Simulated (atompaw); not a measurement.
**A PAW (atompaw) potential for rhenium, from input to tests**

Do these settings give a usable potential? It is generated, then checked for scattering, ghosts and hardness.

Program: atompaw 4.2.0.5. Reference atom: PBEsol, scalar-relativistic, spherical and spin-unpolarised. All values are calculated.

## (1) Settings

Typed settings, in words:

- element: rhenium (Re, Z = 75)
- type: PAW
- frozen core: [Kr] 4d10
- valence charge: 29
- reference configuration: 4f14 5s2 5p6 5d5 6s1 6p1
- partial waves: 5s (bound): rc 1.90 bohr; 6s (bound): rc 2.05 bohr; 5p (bound): rc 2.05 bohr; 6p (bound): rc 1.85 bohr; 5d (bound): rc 2.05 bohr; 5d channel at -0.2 Ry: rc 2.05 bohr; 4f (bound): rc 0.80 bohr; 4f channel at -2.6 Ry: rc 0.80 bohr
- local potential: bessel scheme, radius 1.35 bohr
- core correction: smooth core density matched at 1.45 bohr
- augmentation charge: sinc compensation charge, radius 1.80 bohr; PAW radius 2.05 bohr; waves and projectors: custom polynom vanderbiltortho

## (2) Generating the potential

File Re.input:

```
Re 75
GGA-PBESOL scalarrelativistic loggrid 2001 logderivrange -8 5 326
6 6 5 4 0 0
6 0 1
6 1 1
5 2 5
0 0 0
c
c
c
c
v
v
c
c
c
v
v
c
c
v
v
3
2.05 1.80 1.35 1.45
n
n
y
-0.2
n
y
-2.6
n
custom polynom vanderbiltortho sinc
bessel
1.90
2.05
2.05
1.85
2.05
2.05
0.80
0.80
PWSCFOUT
UPFDX 0.0125d0 UPFXMIN -7.d0 UPFZMESH 75.d0
END
```

Launch:

```console
$ atompaw < Re.input > Re.log
```

Output in the file Re (summary file):

```text
 Completed calculations for Re (AE)

 Exchange-correlation type: GGA, Perdew-Burke-Ernzerhof modified (PBEsol)

 Radial integration grid is logarithmic 
 r0 =   9.1227854E-05 h =   6.8420890E-03   n =      2001 rmax =   8.0000000E+01

 Scalar relativistic calculation

 AEatom converged in  47 iterations
   nz     =  75.00
   delta  =       9.719299638177E-16

 All Electron Orbital energies:         
  n  l      occupancy      energy
  1  0      2.0000000E+00 -5.2656725E+03
  2  0      2.0000000E+00 -9.1308645E+02
  3  0      2.0000000E+00 -2.1147577E+02
  4  0      2.0000000E+00 -4.4206467E+01
  5  0      2.0000000E+00 -6.3938055E+00
  6  0      1.0000000E+00 -5.2266147E-01
  2  1      6.0000000E+00 -7.9687412E+02
  3  1      6.0000000E+00 -1.7721617E+02
  4  1      6.0000000E+00 -3.2969534E+01
  5  1      6.0000000E+00 -3.5820837E+00
  6  1      1.0000000E+00 -1.5588787E-01
  3  2      1.0000000E+01 -1.3838307E+02
  4  2      1.0000000E+01 -1.8878965E+01
  5  2      5.0000000E+00 -5.0958464E-01
  4  3      1.4000000E+01 -3.2366918E+00

 Total energy
   Total                    :   -33374.40986178202002

 ---
 Completed calculations for Re (SC)

 Exchange-correlation type: GGA, Perdew-Burke-Ernzerhof modified (PBEsol)

 Radial integration grid is logarithmic 
 r0 =   9.1227854E-05 h =   6.8420890E-03   n =      2001 rmax =   8.0000000E+01

 Scalar relativistic calculation

 SCatom converged in   4 iterations
   nz     =  75.00
   delta  =       1.637592096469E-15

 Valence Electron Orbital energies:         
  n  l      occupancy      energy
   5  0      2.0000000E+00 -6.3938055E+00
   6  0      1.0000000E+00 -5.2266147E-01
   5  1      6.0000000E+00 -3.5820837E+00
   6  1      1.0000000E+00 -1.5588787E-01
   5  2      5.0000000E+00 -5.0958464E-01
   4  3      1.4000000E+01 -3.2366918E+00

 Total energy
   Total                    :   -33374.40986179644824
   Valence                  :    -1383.73813299418362

 PAW parameters: 
       lmax =            3
         rc =    2.0574468119912117     
        irc =         1466
   rc_shape =    1.8066240809838441     
    rc_vloc =    1.3553712534329123     
    rc_core =    1.4513595621346880     
   Vloc: truncated form - Vps(r)=A.sin(qr)/r for r<rc
   Projector type: polynomial pseudization + Vanderbilt ortho.
   Sinc^2 compensation charge shape zeroed at   1.8066E+00

 Number of basis functions     8
 No.   n  nodes  l      Energy         Cp coeff         Occ
  1    5    4    0   -0.6393805E+01  0.1074975E+01  0.2000000E+01
  2    6    5    0   -0.5226615E+00  0.7144767E+01  0.1000000E+01
  3    5    3    1   -0.3582084E+01  0.1219106E+02  0.6000000E+01
  4    6    4    1   -0.1558879E+00 -0.2924353E+02  0.1000000E+01
  5    5    2    2   -0.5095846E+00 -0.2283654E+03  0.5000000E+01
  6  999    3    2   -0.2000000E+00 -0.5532687E+02  0.0000000E+00
  7    4    0    3   -0.3236692E+01 -0.2301488E+02  0.1400000E+02
  8  999    1    3   -0.2600000E+01 -0.9204750E+02  0.0000000E+00

 Eigenvalues of overlap operator (in the basis of projectors):
    1        6.62551058E-01
    2        6.85775560E-01
    3        2.21252035E+00
    4        2.92800033E+01
    5        6.53514690E+01
    6        2.28555586E+03
    7        5.66823466E+03
    8        6.82123371E+03

 Orbital leakage outside PAW augmentation regions
   orb  is_core?  %out_of_sphere
   1 0    T           0.00
   2 0    T           0.00
   3 0    T          -0.00
   4 0    T           0.00
   5 0    F           0.87
   6 0    F          82.90
   2 1    T           0.00
   3 1    T           0.00
   4 1    T           0.00
   5 1    F           3.90
   6 1    F          95.78
   3 2    T          -0.00
   4 2    T           0.00
   5 2    F          34.10
   4 3    F           0.12

 Summary of PAW energies
   Total valence energy     :  -1383.73966743197934
   Smooth energy            :    298.13676196286758
   One center               :  -1681.87642939484681
   Smooth kinetic           :    328.59745769342578
   Vloc energy              :    -15.21324146101662
   Smooth exch-corr         :    -32.58078525057170
   One-center xc            :   -618.33540124379135
```

It took 21 s on 1 thread of Intel Xeon Platinum 8488C, shared host.

All-electron and pseudo partial waves u(r) = r·R(r), from the program's wave files:

| r (bohr) | 5d AE | 5d PS |
| --- | --- | --- |
| 0.079 | 0.1940 | 0.0004 |
| 0.158 | 0.1650 | 0.0035 |
| 0.237 | -0.1052 | 0.0115 |
| 0.315 | -0.3049 | 0.0263 |
| 0.394 | -0.3519 | 0.0499 |
| 0.473 | -0.2765 | 0.0829 |
| 0.552 | -0.1346 | 0.1256 |
| 0.631 | 0.0307 | 0.1774 |
| 0.710 | 0.1934 | 0.2370 |
| 0.788 | 0.3381 | 0.3019 |
| 0.867 | 0.4627 | 0.3712 |
| 0.946 | 0.5638 | 0.4415 |
| 1.025 | 0.6424 | 0.5099 |
| 1.104 | 0.7008 | 0.5736 |
| 1.183 | 0.7415 | 0.6299 |
| 1.262 | 0.7675 | 0.6770 |
| 1.340 | 0.7812 | 0.7129 |
| 1.419 | 0.7852 | 0.7378 |
| 1.498 | 0.7814 | 0.7514 |
| 1.577 | 0.7713 | 0.7544 |
| 1.656 | 0.7564 | 0.7482 |
| 1.735 | 0.7380 | 0.7347 |
| 1.813 | 0.7171 | 0.7162 |
| 1.892 | 0.6941 | 0.6940 |
| 1.971 | 0.6699 | 0.6699 |
| 2.050 | 0.6449 | 0.6449 |

## (3) Logarithmic derivatives

Taken from the files of the generation run. The phase is arctan(r·u′/u) with u = r·R, unwrapped, with energies in Ry. A pole is an energy at which the radial function vanishes at the test radius. The pseudo phase is shifted by a multiple of π to meet the all-electron one at the reference energy. Levels narrower than the energy grid can be missing from the poles. The last column is the largest difference on the grid between −1 and +1 Ry.

| channel | radius (bohr) | reference (Ry) | poles AE | poles PS | window around the reference with phases within 0.05 rad (Ry) | largest difference near zero (rad) |
| --- | --- | --- | --- | --- | --- | --- |
| s | 2.06 | -0.52 | -6.22 | -6.22 | the whole range | 0.015 |
| p | 2.06 | -0.16 | -3.12 | -4.25, -3.12 | -3.9 to 2.0 | 0.003 |
| d | 2.06 | -0.51 | 1.06 | 1.06 | the whole range | 0.000 |
| f | 2.06 | -3.24 | -3.21 | -3.21 | the whole range | 0.001 |

Phases (rad) along the scan:

| E (Ry) | s AE | s PS | f AE | f PS |
| --- | --- | --- | --- | --- |
| -8.00 | 1.340 | 1.340 | 1.409 | 1.409 |
| -7.52 | 1.310 | 1.309 | 1.404 | 1.404 |
| -7.04 | 1.233 | 1.232 | 1.399 | 1.399 |
| -6.56 | -0.044 | -0.048 | 1.394 | 1.394 |
| -6.08 | -1.635 | -1.636 | 1.388 | 1.388 |
| -5.60 | -1.721 | -1.721 | 1.381 | 1.381 |
| -5.12 | -1.758 | -1.758 | 1.373 | 1.373 |
| -4.64 | -1.784 | -1.785 | 1.364 | 1.364 |
| -4.16 | -1.808 | -1.809 | 1.353 | 1.353 |
| -3.68 | -1.834 | -1.835 | 1.332 | 1.332 |
| -3.20 | -1.862 | -1.863 | -1.645 | -1.645 |
| -2.72 | -1.897 | -1.898 | -1.798 | -1.798 |
| -2.24 | -1.940 | -1.941 | -1.821 | -1.821 |
| -1.76 | -1.999 | -2.000 | -1.842 | -1.842 |
| -1.28 | -2.083 | -2.083 | -1.866 | -1.866 |
| -0.80 | -2.211 | -2.212 | -1.895 | -1.895 |
| -0.32 | -2.428 | -2.428 | -1.933 | -1.933 |
| 0.16 | -2.812 | -2.815 | -1.984 | -1.984 |
| 0.64 | -3.381 | -3.392 | -2.058 | -2.057 |
| 1.12 | -3.880 | -3.897 | -2.174 | -2.173 |
| 1.60 | -4.176 | -4.195 | -2.378 | -2.376 |
| 2.08 | -4.346 | -4.365 | -2.773 | -2.767 |
| 2.56 | -4.451 | -4.471 | -3.428 | -3.416 |
| 3.04 | -4.522 | -4.543 | -3.989 | -3.979 |
| 3.52 | -4.573 | -4.597 | -4.289 | -4.282 |
| 4.00 | -4.612 | -4.640 | -4.451 | -4.444 |
| 4.48 | -4.643 | -4.676 | -4.549 | -4.543 |
| 4.96 | -4.669 | -4.709 | -4.616 | -4.611 |

## (4) Cutoff and ghost test in a Bessel basis

A separate test, outside the generator: the pseudo-atom's Hamiltonian at the reference potential is diagonalised in spherical Bessel functions j_l(qr) that vanish at 20 bohr, with q² up to the cutoff.

All-electron valence levels (Ry): 5s -6.3938, 6s -0.5227, 5p -3.5821, 6p -0.1559, 5d -0.5096, 4f -3.2367. The lowest levels of each channel (Ry) by cutoff; the last column sums, over occupied levels, occupation times the distance from the level at 400 Ry. A positive value at high cutoff is not a bound level.

| cutoff (Ry) | s #1 | s #2 | p #1 | p #2 | p #3 | d #1 | f #1 | Σ f·Δε (mRy) |
| --- | --- | --- | --- | --- | --- | --- | --- | --- |
| 8 | -6.1904 | -0.5025 | -3.2819 | -0.1399 | 0.0279 | -0.2135 | 0.0918 | 50305.2 |
| 15 | -6.3905 | -0.5223 | -3.5738 | -0.1599 | 0.0245 | -0.4755 | 0.0918 | 46811.8 |
| 25 | -6.3930 | -0.5226 | -4.0303 | -3.5785 | -0.1556 | -0.5086 | 0.0918 | 46608.9 |
| 40 | -6.3937 | -0.5226 | -4.2674 | -3.5820 | -0.1559 | -0.5095 | 0.0918 | 46581.9 |
| 55 | -6.3938 | -0.5227 | -4.2687 | -3.5821 | -0.1559 | -0.5095 | 0.0918 | 46581.0 |
| 90 | -6.3938 | -0.5227 | -4.2688 | -3.5821 | -0.1559 | -0.5096 | -0.7527 | 34757.3 |
| 120 | -6.3938 | -0.5227 | -4.2689 | -3.5821 | -0.1559 | -0.5096 | -2.6160 | 8671.3 |
| 180 | -6.3938 | -0.5227 | -4.2689 | -3.5821 | -0.1559 | -0.5096 | -3.2109 | 342.7 |
| 260 | -6.3938 | -0.5227 | -4.2689 | -3.5821 | -0.1559 | -0.5096 | -3.2261 | 130.5 |
| 400 | -6.3938 | -0.5227 | -4.2689 | -3.5821 | -0.1559 | -0.5096 | -3.2354 | 0.0 |

The sum stays within 10 mRy only somewhere over 300 Ry and within 1 mRy only somewhere over 300 Ry. The sum leaves out empty levels, which can need more. Ghost test: ghost state, bound below the all-electron valence or empty levels of the same l: p at -58.1 eV.

## (5) Summary of results

```
                                                quantity                                              value
               cutoffs for 10 and 1 mRy, occupied levels                        over 300 Ry and over 300 Ry
                                            bound ghosts                                     p at -58.08 eV
largest phase difference near zero energy, channels read                                          0.015 rad
         lowest eigenvalue of the overlap (Bessel basis)                                          0.762 (s)
        share of valence orbitals outside the PAW sphere  5s 1 %, 6s 83 %, 5p 4 %, 6p 96 %, 5d 34 %, 4f 0 %
                                                UPF file                                            written
```

**Reading.** It has a bound ghost (p), a state that the atom doesn't have, and that rules the file out. The potential is very hard: the looser tolerance needs over 300 Ry. The slowest occupied level is 4f: taken alone it needs over 300 Ry to come within 1 mRy, against 30 Ry for 5p. Near zero energy the phases of the channels with partial waves agree within 0.015 rad. The pseudo curves have a pole with no partner nearby in the atom's: p at -4.25 Ry.
